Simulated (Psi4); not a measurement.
# MP2/def2-SVP (core potential) run of CH3ClFIn (SMILES [CH3][In]([F])[Cl])

Aim: the energy change on altering one bond length of CH3ClFIn at MP2/def2-SVP (core potential), from 2 runs. 

The calculation is run with Psi4 1.11.

3 further runs of the same task are left out: 3 set aside as unsound or not needed. Runs told in other sessions of the task aren't counted.

**1. Starting point**

CH3ClFIn has 7 atoms, charge 0, and is taken as a singlet. SMILES: `[CH3][In]([F])[Cl]`. The shape is that of a PBE0-D4/def2-TZVP optimisation.

Bond lengths: C1–In2 2.122 Å, In2–F3 1.947 Å, In2–Cl4 2.316 Å, C1–H5 1.089 Å, C1–H6 1.090 Å, C1–H7 1.088 Å. Angles: C1–In2–F3 121.8°, C1–In2–Cl4 129.4°, F3–In2–Cl4 108.8°, In2–C1–H5 109.1°, In2–C1–H6 108.9°, In2–C1–H7 109.1°, H5–C1–H6 109.2°, H5–C1–H7 110.4°, H6–C1–H7 110.2°.

**2. A single-point energy at MP2/def2-SVP (core potential)**

Contents of ch3clfin.xyz:

```xyz
7
CH3ClFIn
C     -0.390800     0.951400     0.427300
In     0.391000    -0.846100    -0.384300
F      2.306000    -1.125500    -0.600500
Cl    -0.728400    -2.728700    -1.135500
H     -1.112900     1.373000    -0.270800
H     -0.891300     0.725700     1.368500
H      0.426300     1.650400     0.595200
```

Contents of ch3clfin.py:

```python
import psi4

psi4.set_memory('2200 MB')
psi4.set_num_threads(1)
psi4.set_output_file('run.log', False)

with open('ch3clfin.xyz') as f:
    atoms = ''.join(f.readlines()[2:])
geom = psi4.geometry('0 1\n' + atoms + 'symmetry c1\nno_reorient\nno_com')

options = {'basis': 'def2-SVP', 'reference': 'rhf', 'puream': True, 'e_convergence': 1e-09, 'd_convergence': 1e-08, 'scf_type': 'pk', 'num_frozen_docc': 11, 'mp2_type': 'conv'}
psi4.set_options(options)

E = psi4.energy('mp2', molecule=geom)
print(f'mp2 energy: {E:.10f} Eh')
```

Run with:

```console
$ python ch3clfin.py
```

run.log, cut to the lines that bear on the results:

```text
[...]
    !!!  WARNING: ECP capability is in beta. Please check occupations closely.  !!!
[...]
  Running in c1 symmetry.
[...]
  Nuclear repulsion =  240.938696889581820
[...]
  Multiplicity = 1
[...]
  Nalpha       = 28
  Nbeta        = 28
[...]
    Number of basis functions: 87
[...]
   @RHF iter   1:  -787.42414401657686   -1.84820e+00   6.53543e-03 ADIIS/DIIS
[...]
   @RHF iter  12:  -787.58533433761681   -2.50111e-12   3.58927e-09 DIIS
[...]
    Orbital Energies [Eh]
    ---------------------
    Doubly Occupied:
       1A   -104.769852     2A    -26.199467     3A    -11.261319
       4A    -10.532099     5A     -8.006518     6A     -8.004345
       7A     -8.004171     8A     -5.426460     9A     -3.688570
      10A     -3.682199    11A     -3.679348    12A     -1.450909
      13A     -1.103228    14A     -1.077695    15A     -1.073617
      16A     -1.070919    17A     -1.067600    18A     -1.021750
      19A     -0.941511    20A     -0.605836    21A     -0.589925
      22A     -0.589050    23A     -0.567452    24A     -0.563784
      25A     -0.505500    26A     -0.453824    27A     -0.450987
      28A     -0.429272
[...]
  @RHF Final Energy:  -787.58533433761681
   => Energetics <=
    Nuclear Repulsion Energy =            240.9386968895818200
    One-Electron Energy =               -1643.4136494300819322
    Two-Electron Energy =                 614.8896182028831845
    Total Energy =                       -787.5853343376168141
[...]
 Multipole Moments:
 ------------------------------------------------------------------------------------
     Multipole            Electronic (a.u.)      Nuclear  (a.u.)        Total (a.u.)
 ------------------------------------------------------------------------------------
 L = 1.  Multiply by 2.5417464519 to convert [e a0] to [Debye]
 Dipole X            :        -24.8045601           23.9229879           -0.8815722
 Dipole Y            :        123.8043335         -122.5071653            1.2971683
 Dipole Z            :         54.5004584          -53.8980127            0.6024457
 Magnitude           :                                                    1.6801059
[...]
	SCS-MP2 Total Energy (a.u.)        :  -788.11975935702253
	SOS-MP2 Total Energy (a.u.)        :  -788.11256062052814
	SCSN-MP2 Total Energy (a.u.)       :  -787.83747864890483
[...]
	SOS-PI-MP2 Total Energy (a.u.)     :  -788.15311648844443
[...]
	MP2 Total Energy (a.u.)            :  -788.13415683001119
[...]
```

The script printed:

```text
mp2 energy: -788.1341568300 Eh
```

Wall time 3.6 s (1 thread of Intel Xeon 6975P-C (Granite Rapids), shared host); peak memory 0.43 GiB.

**3. The distorted shape at the same level**

Contents of ch3clfin.in:

```
memory 2.2 GB

molecule mol {
  0 1
  C      0.504720     2.457480     1.028260
  In     1.286520     0.659980     0.216660
  F      3.201520     0.380580     0.000460
  Cl    -0.728400    -2.728700    -1.135500
  H     -0.217380     2.879080     0.330160
  H      0.004220     2.231780     1.969460
  H      1.321820     3.156480     1.196160
  symmetry c1
}

set basis def2-SVP
set puream true
set e_convergence 1e-09
set d_convergence 1e-08
set scf_type pk
set num_frozen_docc 11
set mp2_type conv

result, w = energy("mp2", return_wfn=True)
print_variables()
```

Run with:

```console
$ psi4 ch3clfin.in ch3clfin.out -n 1
```

ch3clfin.out, cut to the lines that bear on the results:

```text
[...]
    !!!  WARNING: ECP capability is in beta. Please check occupations closely.  !!!
[...]
  Running in c1 symmetry.
[...]
  Nuclear repulsion =  191.377696089421022
[...]
  Multiplicity = 1
[...]
  Nalpha       = 28
  Nbeta        = 28
[...]
    Number of basis functions: 87
[...]
   @RHF iter   1:  -787.20677723318499   -1.87035e+00   6.75816e-03 DIIS/ADIIS
[...]
   @RHF iter  14:  -787.42787860811802   -2.69438e-11   2.87734e-09 DIIS
[...]
    Orbital Energies [Eh]
    ---------------------
    Doubly Occupied:
       1A   -104.645482     2A    -26.261779     3A    -11.330166
       4A    -10.403392     5A     -7.877820     6A     -7.876027
       7A     -7.876025     8A     -5.510783     9A     -3.770972
      10A     -3.767066    11A     -3.762268    12A     -1.509141
      13A     -1.160784    14A     -1.155468    15A     -1.152839
      16A     -1.151297    17A     -1.143467    18A     -1.002211
      19A     -0.901478    20A     -0.658260    21A     -0.647255
      22A     -0.644316    23A     -0.621508    24A     -0.620586
      25A     -0.518878    26A     -0.323813    27A     -0.323581
      28A     -0.298441
[...]
  @RHF Final Energy:  -787.42787860811802
   => Energetics <=
    Nuclear Repulsion Energy =            191.3776960894210220
    One-Electron Energy =               -1543.7809414359146558
    Two-Electron Energy =                 564.9753667383755555
    Total Energy =                       -787.4278786081180215
[...]
 Multipole Moments:
 ------------------------------------------------------------------------------------
     Multipole            Electronic (a.u.)      Nuclear  (a.u.)        Total (a.u.)
 ------------------------------------------------------------------------------------
 L = 1.  Multiply by 2.5417464519 to convert [e a0] to [Debye]
 Dipole X            :         20.2981326          -19.6187818            0.6793508
 Dipole Y            :         30.5157778          -26.1654037            4.3503741
 Dipole Z            :         12.0497590          -10.2170492            1.8327098
 Magnitude           :                                                    4.7692869
[...]
	SCS-MP2 Total Energy (a.u.)        :  -787.96961986893882
	SOS-MP2 Total Energy (a.u.)        :  -787.92288586699044
	SCSN-MP2 Total Energy (a.u.)       :  -787.67463413840562
[...]
	SOS-PI-MP2 Total Energy (a.u.)     :  -788.00538707680255
[...]
	MP2 Total Energy (a.u.)            :  -787.98058666302359
[...]
```

It took 3.3 s on 1 thread of Intel Xeon 6975P-C (Granite Rapids), shared host; peak memory 0.43 GiB.

**4. Outcome**

At MP2/def2-SVP (core potential), 11 core orbitals frozen:

| quantity | value |
| --- | --- |
| first shape: total energy | -788.13416 Eh |
| first shape: HOMO energy (Hartree–Fock orbitals) | -11.68 eV |
| first shape: LUMO energy (Hartree–Fock orbitals) | 1.34 eV |
| first shape: HOMO–LUMO gap (Hartree–Fock orbitals) | 13.02 eV |
| first shape: correlation energy (11 core orbitals frozen) | -548.8 mEh |
| distorted shape: total energy | -787.98059 Eh |
| distorted shape: HOMO energy (Hartree–Fock orbitals) | -8.12 eV |
| distorted shape: LUMO energy (Hartree–Fock orbitals) | -2.28 eV |
| distorted shape: HOMO–LUMO gap (Hartree–Fock orbitals) | 5.84 eV |
| distorted shape: correlation energy (11 core orbitals frozen) | -552.7 mEh |
| energy change with the In2–Cl4 bond stretched from 2.316 to 4.168 Å | 4.179 eV |

With the In2–Cl4 bond stretched from 2.316 to 4.168 Å the energy rises by 4.18 eV (96 kcal/mol). The first shape isn't relaxed at this level, so the change isn't measured from a minimum. A restricted reference can't describe the breaking bond well at this length.
